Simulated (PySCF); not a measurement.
# Solver options tried on NiI2 (triplet), part 3 of 4

PySCF 2.14.0; each run moves one setting of the base script, with the edits that it forces.

### 4 DIIS space 2

Variant 2 changes DIIS space: default → 2.

input.py

```python
from pyscf import gto, scf, mcscf

mol = gto.M(
    atom='Ni 0 0 0; I 0 0 2.4834; I 0 0 -2.4834',
    basis='lanl2dz',
    ecp={'Ni': 'lanl2dz', 'I': 'lanl2dz'},
    charge=0,
    spin=2,
    verbose=4,
)
mf = scf.ROHF(mol)
mf.level_shift = 0.3
mf.diis_space = 2
mf = mf.newton()
mf.kernel()
mc = mcscf.CASSCF(mf, 4, 4)
mc.kernel()
mc.analyze()
mf.dip_moment()
print('orbital energies (hartree):', mf.mo_energy[..., max(0, mol.nelec[1]-3):mol.nelec[0]+3].round(4))
```

Started as:

```console
$ OMP_NUM_THREADS=1 python input.py
```

Log:

```text
PySCF version 2.14.0

[INPUT] verbose = 4
[INPUT] num. atoms = 3
[INPUT] num. electrons = 32
[INPUT] charge = 0
[INPUT] spin (= nelec alpha-beta = 2S) = 2
[INPUT] symmetry False subgroup None
[INPUT] Mole.unit = angstrom
[INPUT] Symbol           X                Y                Z      unit          X                Y                Z       unit  Magmom
[INPUT]  1 Ni     0.000000000000   0.000000000000   0.000000000000 AA    0.000000000000   0.000000000000   0.000000000000 Bohr   0.0
[INPUT]  2 I      0.000000000000   0.000000000000   2.483400000000 AA    0.000000000000   0.000000000000   4.692945857745 Bohr   0.0
[INPUT]  3 I      0.000000000000   0.000000000000  -2.483400000000 AA    0.000000000000   0.000000000000  -4.692945857745 Bohr   0.0

nuclear repulsion = 58.9182164852138
number of shells = 15
number of NR pGTOs = 69
number of NR cGTOs = 38
basis = lanl2dz
ecp = {'Ni': 'lanl2dz', 'I': 'lanl2dz'}

******** <class 'pyscf.soscf.newton_ah.SecondOrderROHF'> ********
method = SecondOrderROHF
initial guess = minao
damping factor = 0
level_shift factor = 0.3
DIIS = <class 'pyscf.scf.diis.CDIIS'>
diis_start_cycle = 1
diis_space = 2
diis_damp = 0
SCF conv_tol = 1e-09
SCF conv_tol_grad = None
SCF max_cycles = 50
direct_scf = True
direct_scf_tol = 1e-13
num. doubly occ = 15  num. singly occ = 2
******** <class 'pyscf.scf.rohf.ROHF'> Newton solver flags ********
SCF tol = 1e-09
conv_tol_grad = None
max. SCF cycles = 50
direct_scf = True
direct_scf_tol = 1e-13
max_cycle_inner = 12
max_stepsize = 0.05
ah_start_tol = 1e+09
ah_level_shift = 0
ah_conv_tol = 1e-12
ah_lindep = 1e-14
ah_start_cycle = 1
ah_max_cycle = 40
ah_grad_trust_region = 2.5
kf_interval = 4
kf_trust_region = 5
canonicalization = True
Set conv_tol_grad to 3.16228e-05

WARN: HOMO 0.327332651920009 >= LUMO 0.327332651920007

Initial guess E= -162.060271073287  |g|= 4.70427
macro= 0  E= -164.692856903508  delta_E= -2.63259  |g|= 2.94995  3 KF 15 JK
macro= 1  E= -169.107685795109  delta_E= -4.41483  |g|= 3.52857  2 KF 14 JK
macro= 2  E= -172.755137559607  delta_E= -3.64745  |g|= 4.53581  3 KF 15 JK
macro= 3  E= -181.4394899068  delta_E= -8.68435  |g|= 5.14409  3 KF 15 JK
macro= 4  E= -185.013275300638  delta_E= -3.57379  |g|= 2.86968  2 KF 14 JK
macro= 5  E= -187.426220452095  delta_E= -2.41295  |g|= 1.75033  3 KF 15 JK
macro= 6  E= -188.797040622451  delta_E= -1.37082  |g|= 1.05454  3 KF 15 JK
macro= 7  E= -189.72969449241  delta_E= -0.932654  |g|= 0.840718  2 KF 14 JK
macro= 8  E= -190.29889751696  delta_E= -0.569203  |g|= 0.278341  3 KF 17 JK
macro= 9  E= -190.582292158797  delta_E= -0.283395  |g|= 0.147073  3 KF 18 JK
macro= 10  E= -190.653502343763  delta_E= -0.0712102  |g|= 0.0766096  3 KF 20 JK
macro= 11  E= -190.688787897994  delta_E= -0.0352856  |g|= 0.043328  3 KF 21 JK
macro= 12  E= -190.695141548257  delta_E= -0.00635365  |g|= 0.00167173  4 KF 16 JK
macro= 13  E= -190.695141762297  delta_E= -2.14041e-07  |g|= 9.19123e-05  2 KF 10 JK
macro= 14  E= -190.695141762297  delta_E= 1.42109e-13  |g|= 9.30203e-06  1 KF 2 JK
Canonicalize SCF orbitals
macro X = 15  E=-190.695141762297  |g|= 9.30203e-06  total 41 KF 237 JK
converged SCF energy = -190.695141762297

******** <class 'pyscf.mcscf.mc1step.CASSCF'> ********
CAS (3e+1e, 4o), ncore = 14, nvir = 20
max_cycle_macro = 50
max_cycle_micro = 4
conv_tol = 1e-07
conv_tol_grad = None
orbital rotation max_stepsize = 0.02
orbital rotation threshold for CI restart = 0.01
augmented hessian ah_max_cycle = 30
augmented hessian ah_conv_tol = 1e-12
augmented hessian ah_linear dependence = 1e-14
augmented hessian ah_level shift = 1e-08
augmented hessian ah_start_tol = 2.5
augmented hessian ah_start_cycle = 3
augmented hessian ah_grad_trust_region = 3
kf_trust_region = 3
kf_interval = 4
ci_response_space = 4
ci_grad_trust_region = 3
with_dep4 0
natorb = False
canonicalization = True
sorting_mo_energy = False
ao2mo_level = 2
internal_rotation = False
******** <class 'pyscf.fci.direct_spin1.FCISolver'> ********
max. cycles = 50
conv_tol = 1e-08
davidson only = False
linear dependence = 1e-12
level shift = 0.001
max iter space = 12
nroots = 1
pspace_size = 400
spin = None
CASCI E = -190.695178087315  S^2 = 2.0000000
Set conv_tol_grad to 0.000316228
macro iter   1 (  6 JK    1 micro), CASSCF E = -190.695190634370  dE = -1.25470554e-05  S^2 = 2.0000000
               |grad[o]|=0.000121  |grad[c]|=0.000698  |ddm|=0.000129  |maxRot[o]|=0.0798
macro iter   2 (  6 JK    1 micro), CASSCF E = -190.695201524135  dE = -1.08897644e-05  S^2 = 2.0000000
               |grad[o]|=0.000118  |grad[c]|=0.000402  |ddm|=0.000158  |maxRot[o]|=0.0798
macro iter   3 (  6 JK    1 micro), CASSCF E = -190.695208067946  dE = -6.54381145e-06  S^2 = 2.0000000
               |grad[o]|=8.89e-05  |grad[c]|=0.000206  |ddm|=0.000112  |maxRot[o]|=0.0798
macro iter   4 (  4 JK    1 micro), CASSCF E = -190.695208956473  dE = -8.88526699e-07  S^2 = 2.0000000
               |grad[o]|=4.78e-05  |grad[c]|=9.01e-05  |ddm|=9.37e-06  |maxRot[o]|= 0.02
macro iter   5 (  6 JK    1 micro), CASSCF E = -190.695209292261  dE = -3.35787973e-07  S^2 = 2.0000000
               |grad[o]|=4.15e-05  |grad[c]|=0.00061  |ddm|=1.53e-05  |maxRot[o]|= 0.04
macro iter   6 (  6 JK    1 micro), CASSCF E = -190.695209766929  dE = -4.74668042e-07  S^2 = 2.0000000
               |grad[o]|=5.33e-05  |grad[c]|=0.00228  |ddm|=1.82e-05  |maxRot[o]|=0.0782
macro iter   7 (  6 JK    1 micro), CASSCF E = -190.695210565639  dE = -7.98709550e-07  S^2 = 2.0000000
               |grad[o]|=8.72e-05  |grad[c]|=0.0021  |ddm|=5.37e-05  |maxRot[o]|=0.0682
macro iter   8 (  6 JK    1 micro), CASSCF E = -190.695212149994  dE = -1.58435500e-06  S^2 = 2.0000000
               |grad[o]|=8.16e-05  |grad[c]|=0.00415  |ddm|=3.13e-05  |maxRot[o]|=0.0799
macro iter   9 (  6 JK    1 micro), CASSCF E = -190.695215051690  dE = -2.90169646e-06  S^2 = 2.0000000
               |grad[o]|=0.000119  |grad[c]|=0.00224  |ddm|=0.000311  |maxRot[o]|=0.0519
macro iter  10 (  7 JK    2 micro), CASSCF E = -190.695221120879  dE = -6.06918934e-06  S^2 = 2.0000000
               |grad[o]|=0.000147  |grad[c]|=0.00296  |ddm|=0.000914  |maxRot[o]|=0.0699
macro iter  11 (  7 JK    2 micro), CASSCF E = -190.695232283222  dE = -1.11623426e-05  S^2 = 2.0000000
               |grad[o]|=0.000207  |grad[c]|=0.000855  |ddm|=0.0018  |maxRot[o]|=0.0625
macro iter  12 ( 12 JK    3 micro), CASSCF E = -190.695323165020  dE = -9.08817977e-05  S^2 = 2.0000000
               |grad[o]|=0.00028  |grad[c]|=0.00978  |ddm|=0.00326  |maxRot[o]|=0.149
macro iter  13 (  7 JK    2 micro), CASSCF E = -190.695412259155  dE = -8.90941351e-05  S^2 = 2.0000000
               |grad[o]|=0.000615  |grad[c]|=0.00196  |ddm|=0.00113  |maxRot[o]|=0.0699
macro iter  14 ( 21 JK    4 micro), CASSCF E = -190.696063032178  dE = -6.50773023e-04  S^2 = 2.0000000
               |grad[o]|=0.000874  |grad[c]|=0.00969  |ddm|=0.0117  |maxRot[o]|=0.206
macro iter  15 ( 21 JK    4 micro), CASSCF E = -190.697553072344  dE = -1.49004017e-03  S^2 = 2.0000000
               |grad[o]|=0.00223  |grad[c]|=0.0201  |ddm|=0.00721  |maxRot[o]|=0.232
macro iter  16 ( 21 JK    4 micro), CASSCF E = -190.698492592852  dE = -9.39520509e-04  S^2 = 2.0000000
               |grad[o]|=0.00388  |grad[c]|=0.0118  |ddm|=0.00987  |maxRot[o]|= 0.12
macro iter  17 ( 21 JK    4 micro), CASSCF E = -190.699142289567  dE = -6.49696715e-04  S^2 = 2.0000000
               |grad[o]|=0.00377  |grad[c]|=0.0112  |ddm|=0.00248  |maxRot[o]|=0.135
macro iter  18 ( 21 JK    4 micro), CASSCF E = -190.699333348430  dE = -1.91058863e-04  S^2 = 2.0000000
               |grad[o]|=0.00321  |grad[c]|=0.0046  |ddm|=0.0073  |maxRot[o]|=0.0555
macro iter  19 ( 21 JK    4 micro), CASSCF E = -190.699575659839  dE = -2.42311409e-04  S^2 = 2.0000000
               |grad[o]|=0.00244  |grad[c]|=0.00774  |ddm|=0.0024  |maxRot[o]|=0.0836
macro iter  20 ( 12 JK    3 micro), CASSCF E = -190.699700820994  dE = -1.25161155e-04  S^2 = 2.0000000
               |grad[o]|=0.00198  |grad[c]|=0.0138  |ddm|=0.00994  |maxRot[o]|=0.141
macro iter  21 ( 21 JK    4 micro), CASSCF E = -190.699844422858  dE = -1.43601864e-04  S^2 = 2.0000000
               |grad[o]|=0.00169  |grad[c]|=0.00379  |ddm|=0.00196  |maxRot[o]|=0.0713
macro iter  22 ( 19 JK    4 micro), CASSCF E = -190.699911811049  dE = -6.73881909e-05  S^2 = 2.0000000
               |grad[o]|=0.00122  |grad[c]|=0.00192  |ddm|=0.00144  |maxRot[o]|=0.0491
macro iter  23 ( 20 JK    4 micro), CASSCF E = -190.699956032947  dE = -4.42218976e-05  S^2 = 2.0000000
               |grad[o]|=0.000775  |grad[c]|=0.00688  |ddm|=0.00441  |maxRot[o]|=0.0364
macro iter  24 ( 20 JK    4 micro), CASSCF E = -190.699968038741  dE = -1.20057943e-05  S^2 = 2.0000000
               |grad[o]|=0.000642  |grad[c]|=0.00211  |ddm|=0.00113  |maxRot[o]|=0.0696
macro iter  25 (  7 JK    2 micro), CASSCF E = -190.699979159044  dE = -1.11203026e-05  S^2 = 2.0000000
               |grad[o]|=0.000563  |grad[c]|=0.00157  |ddm|=0.00382  |maxRot[o]|=0.0669
macro iter  26 ( 10 JK    2 micro), CASSCF E = -190.699980057332  dE = -8.98288704e-07  S^2 = 2.0000000
               |grad[o]|=0.000391  |grad[c]|=9.56e-05  |ddm|=0.000234  |maxRot[o]|=0.00983
macro iter  27 ( 11 JK    2 micro), CASSCF E = -190.699980520361  dE = -4.63028726e-07  S^2 = 2.0000000
               |grad[o]|=0.000253  |grad[c]|=9.73e-05  |ddm|=0.000251  |maxRot[o]|=0.00781
macro iter  28 (  9 JK    2 micro), CASSCF E = -190.699980590766  dE = -7.04047238e-08  S^2 = 2.0000000
               |grad[o]|=0.000159  |grad[c]|=3.77e-05  |ddm|=0.000139  |maxRot[o]|=0.00286
1-step CASSCF converged in  28 macro (340 JK  69 micro) steps
CASSCF canonicalization
Density matrix diagonal elements [1.98862206 1.00000479 0.01137259 1.00000056]
CASSCF energy = -190.699980590766
CASCI E = -190.699980590766  E(CI) = -5.12539012144427  S^2 = 2.0000000
Natural occ [1.98875868 1.00000695 1.         0.01123437]
Natural orbital (expansion on meta-Lowdin AOs) in CAS space
               #1        #2        #3        #4
0 Ni 3s         -0.00689  -0.00154  -0.00001  -0.00119
0 Ni 4s          0.44820   0.11875   0.00129   0.59861
0 Ni 5s          0.01474   0.01076   0.00002   0.06390
0 Ni 3px        -0.00004   0.00000   0.00001  -0.00001
0 Ni 3py        -0.00014   0.00000   0.00002  -0.00005
0 Ni 3pz         0.00744  -0.00001  -0.00000   0.00153
0 Ni 4px        -0.00021  -0.00004  -0.00026  -0.00059
0 Ni 4py        -0.00036  -0.00014  -0.00085  -0.00077
0 Ni 4pz        -0.20214  -0.00057  -0.00001  -0.43904
0 Ni 5px        -0.00012  -0.00001  -0.00008  -0.00017
0 Ni 5py        -0.00022  -0.00005  -0.00027  -0.00030
0 Ni 5pz         0.02490  -0.00003  -0.00000   0.02064
0 Ni 3dxy        0.02737  -0.44417   0.10271  -0.00155
0 Ni 3dyz       -0.00962   0.14257   0.91552   0.00049
0 Ni 3dz^2       0.04452  -0.53171  -0.00624   0.09603
0 Ni 3dxz       -0.00267   0.03981   0.27650   0.00010
0 Ni 3dx2-y2    -0.04124   0.66972  -0.15194   0.00234
0 Ni 4dxy        0.00804  -0.08663   0.01999  -0.00372
0 Ni 4dyz       -0.00267   0.02560   0.16516   0.00161
0 Ni 4dz^2       0.04295  -0.09095  -0.00080   0.08601
0 Ni 4dxz       -0.00071   0.00714   0.04988   0.00061
0 Ni 4dx2-y2    -0.01211   0.13062  -0.02957   0.00561
1 I 5s          -0.05559   0.00148   0.00006  -0.08085
1 I 6s          -0.03358  -0.00145  -0.00001  -0.05793
1 I 5px         -0.00005  -0.00408  -0.02752  -0.00022
1 I 5py         -0.00011  -0.01458  -0.09112  -0.00096
1 I 5pz          0.10667  -0.02030  -0.00048   0.26222
1 I 6px         -0.00000  -0.00160  -0.01081  -0.00006
1 I 6py         -0.00002  -0.00572  -0.03581  -0.00035
1 I 6pz          0.05936  -0.01434  -0.00022   0.11645
2 I 5s           0.01293   0.00137   0.00006  -0.17199
2 I 6s          -0.03670  -0.00152  -0.00001  -0.11295
2 I 5px         -0.00107   0.00402   0.02718   0.00062
2 I 5py         -0.00186   0.01438   0.09000   0.00158
2 I 5pz          0.82104   0.02097   0.00047  -0.53027
2 I 6px         -0.00041   0.00157   0.01065  -0.00023
2 I 6py         -0.00073   0.00563   0.03525  -0.00013
2 I 6pz          0.23658   0.01465   0.00023   0.10943
<mo_coeff-mcscf|mo_coeff-hf>  1      1        0.99998821
<mo_coeff-mcscf|mo_coeff-hf>  2      2        0.99999889
<mo_coeff-mcscf|mo_coeff-hf>  3      3        0.99999992
<mo_coeff-mcscf|mo_coeff-hf>  4      4        0.99999892
<mo_coeff-mcscf|mo_coeff-hf>  5      5        0.92444377
<mo_coeff-mcscf|mo_coeff-hf>  6      6        0.91980363
<mo_coeff-mcscf|mo_coeff-hf>  7      7        0.99999966
<mo_coeff-mcscf|mo_coeff-hf>  8      8        0.99999989
<mo_coeff-mcscf|mo_coeff-hf>  9      9        0.99994101
<mo_coeff-mcscf|mo_coeff-hf>  10     10       0.72176755
<mo_coeff-mcscf|mo_coeff-hf>  10     11       0.69184412
<mo_coeff-mcscf|mo_coeff-hf>  11     12       0.95710441
<mo_coeff-mcscf|mo_coeff-hf>  12     13       0.99477982
<mo_coeff-mcscf|mo_coeff-hf>  13     14       0.95731336
<mo_coeff-mcscf|mo_coeff-hf>  14     15      -0.99477948
<mo_coeff-mcscf|mo_coeff-hf>  15     10       0.67028057
<mo_coeff-mcscf|mo_coeff-hf>  15     11      -0.70444900
<mo_coeff-mcscf|mo_coeff-hf>  16     16       0.99999882
<mo_coeff-mcscf|mo_coeff-hf>  17     17       0.73913280
<mo_coeff-mcscf|mo_coeff-hf>  17     24      -0.41621090
<mo_coeff-mcscf|mo_coeff-hf>  18     18       0.99999736
<mo_coeff-mcscf|mo_coeff-hf>  19     19       0.99999264
<mo_coeff-mcscf|mo_coeff-hf>  20     20       0.99999201
<mo_coeff-mcscf|mo_coeff-hf>  21     21       0.99999290
<mo_coeff-mcscf|mo_coeff-hf>  22     22       0.99999386
<mo_coeff-mcscf|mo_coeff-hf>  23     23       0.99999338
<mo_coeff-mcscf|mo_coeff-hf>  24     17       0.61684147
<mo_coeff-mcscf|mo_coeff-hf>  24     24       0.72320274
<mo_coeff-mcscf|mo_coeff-hf>  25     24      -0.52071400
<mo_coeff-mcscf|mo_coeff-hf>  25     25       0.81640513
<mo_coeff-mcscf|mo_coeff-hf>  26     26       0.99984154
<mo_coeff-mcscf|mo_coeff-hf>  27     27       0.99946848
<mo_coeff-mcscf|mo_coeff-hf>  28     28       0.92977064
<mo_coeff-mcscf|mo_coeff-hf>  29     29       0.99984923
<mo_coeff-mcscf|mo_coeff-hf>  30     30       0.99985091
<mo_coeff-mcscf|mo_coeff-hf>  31     31       0.99997664
<mo_coeff-mcscf|mo_coeff-hf>  32     32       0.99997582
<mo_coeff-mcscf|mo_coeff-hf>  33     33       0.99505361
<mo_coeff-mcscf|mo_coeff-hf>  34     34       0.99963638
<mo_coeff-mcscf|mo_coeff-hf>  35     35       0.98109981
<mo_coeff-mcscf|mo_coeff-hf>  36     36       0.99148099
<mo_coeff-mcscf|mo_coeff-hf>  37     37       0.99999682
<mo_coeff-mcscf|mo_coeff-hf>  38     38       0.99999866
** Largest CI components **
  [alpha occ-orbitals] [beta occ-orbitals]            CI coefficient
  [0 1 3]              [0]                             0.997001559099
 ** Mulliken pop on meta-lowdin orthogonal AOs  **
 ** Mulliken pop  **
pop of  0 Ni 3s           1.99999
pop of  0 Ni 4s           0.95330
pop of  0 Ni 5s           0.01137
pop of  0 Ni 3px          1.99986
pop of  0 Ni 3py          1.99984
pop of  0 Ni 3pz          1.99997
pop of  0 Ni 4px          0.10155
pop of  0 Ni 4py          0.10454
pop of  0 Ni 4pz          0.20918
pop of  0 Ni 5px          0.03892
pop of  0 Ni 5py          0.03903
pop of  0 Ni 5pz          0.04317
pop of  0 Ni 3dxy         1.70538
pop of  0 Ni 3dyz         1.06674
pop of  0 Ni 3dz^2        1.60933
pop of  0 Ni 3dxz         1.83298
pop of  0 Ni 3dx2-y2      1.44601
pop of  0 Ni 4dxy         0.07889
pop of  0 Ni 4dyz         0.06640
pop of  0 Ni 4dz^2        0.07806
pop of  0 Ni 4dxz         0.10101
pop of  0 Ni 4dx2-y2      0.06448
pop of  1 I 5s            1.65253
pop of  1 I 6s            0.22069
pop of  1 I 5px           1.67978
pop of  1 I 5py           1.66804
pop of  1 I 5pz           1.40027
pop of  1 I 6px           0.24099
pop of  1 I 6py           0.23968
pop of  1 I 6pz           0.13336
pop of  2 I 5s            1.65515
pop of  2 I 6s            0.22128
pop of  2 I 5px           1.68261
pop of  2 I 5py           1.67117
pop of  2 I 5pz           1.37588
pop of  2 I 6px           0.23996
pop of  2 I 6py           0.23870
pop of  2 I 6pz           0.12990
 ** Mulliken atomic charges  **
charge of    0Ni =      0.44999
charge of    1I =     -0.23533
charge of    2I =     -0.21465
Mulliken spin population analysis on meta-Lowdin AOs:
 ** Mulliken pop on meta-lowdin orthogonal AOs  **
 ** Mulliken pop  **
pop of  0 Ni 3s           0.00000
pop of  0 Ni 4s           0.02589
pop of  0 Ni 5s           0.00016
pop of  0 Ni 3px          0.00000
pop of  0 Ni 3py          0.00000
pop of  0 Ni 3pz          0.00000
pop of  0 Ni 4px          0.00000
pop of  0 Ni 4py          0.00000
pop of  0 Ni 4pz          0.00390
pop of  0 Ni 5px          0.00000
pop of  0 Ni 5py          0.00000
pop of  0 Ni 5pz          0.00002
pop of  0 Ni 3dxy         0.20779
pop of  0 Ni 3dyz         0.85835
pop of  0 Ni 3dz^2        0.28281
pop of  0 Ni 3dxz         0.07802
pop of  0 Ni 3dx2-y2      0.47151
pop of  0 Ni 4dxy         0.00790
pop of  0 Ni 4dyz         0.02793
pop of  0 Ni 4dz^2        0.00843
pop of  0 Ni 4dxz         0.00254
pop of  0 Ni 4dx2-y2      0.01793
pop of  1 I 5s            0.00020
pop of  1 I 6s            0.00009
pop of  1 I 5px           0.00077
pop of  1 I 5py           0.00851
pop of  1 I 5pz           0.00164
pop of  1 I 6px           0.00012
pop of  1 I 6py           0.00131
pop of  1 I 6pz           0.00051
pop of  2 I 5s           -0.00009
pop of  2 I 6s            0.00019
pop of  2 I 5px           0.00075
pop of  2 I 5py           0.00831
pop of  2 I 5pz          -0.01825
pop of  2 I 6px           0.00012
pop of  2 I 6py           0.00127
pop of  2 I 6pz           0.00135
 ** Mulliken atomic charges  **
charge of    0Ni =     16.00681
charge of    1I =      6.98685
charge of    2I =      7.00635
spop of 0 Ni 3s         0.00000
spop of 0 Ni 4s         0.02589
spop of 0 Ni 5s         0.00016
spop of 0 Ni 3px        0.00000
spop of 0 Ni 3py        0.00000
spop of 0 Ni 3pz        0.00000
spop of 0 Ni 4px        0.00000
spop of 0 Ni 4py        0.00000
spop of 0 Ni 4pz        0.00390
spop of 0 Ni 5px        0.00000
spop of 0 Ni 5py        0.00000
spop of 0 Ni 5pz        0.00002
spop of 0 Ni 3dxy       0.20779
spop of 0 Ni 3dyz       0.85835
spop of 0 Ni 3dz^2      0.28281
spop of 0 Ni 3dxz       0.07802
spop of 0 Ni 3dx2-y2    0.47151
spop of 0 Ni 4dxy       0.00790
spop of 0 Ni 4dyz       0.02793
spop of 0 Ni 4dz^2      0.00843
spop of 0 Ni 4dxz       0.00254
spop of 0 Ni 4dx2-y2    0.01793
spop of 1 I 5s          0.00020
spop of 1 I 6s          0.00009
spop of 1 I 5px         0.00077
spop of 1 I 5py         0.00851
spop of 1 I 5pz         0.00164
spop of 1 I 6px         0.00012
spop of 1 I 6py         0.00131
spop of 1 I 6pz         0.00051
spop of 2 I 5s         -0.00009
spop of 2 I 6s          0.00019
spop of 2 I 5px         0.00075
spop of 2 I 5py         0.00831
spop of 2 I 5pz        -0.01825
spop of 2 I 6px         0.00012
spop of 2 I 6py         0.00127
spop of 2 I 6pz         0.00135
Mulliken atomic spins:
spin of  0Ni =      1.99319
spin of  1I =      0.01315
spin of  2I =     -0.00635
Dipole moment(X, Y, Z, Debye): -0.00002, -0.00001, -0.00002
orbital energies (hartree): [-0.393  -0.3921 -0.3795 -0.3737  0.0193 -0.3691  0.0376  0.0385]
```

Run time: 18 s. Hardware: 1 thread of Arm Neoverse N1, shared host.

Outcome: E(SCF) = -190.695142 Eh (no change), 15 macro-iterations, E(CAS) − E(SCF) = -0.00484 Eh, μ = 0.00 D (of the SCF density).

Natural occupations of the active orbitals: 1.99, 1.00, 1.00, 0.01. All lie within 0.1 of a whole number.

(Part 3 of 4 ends here.)
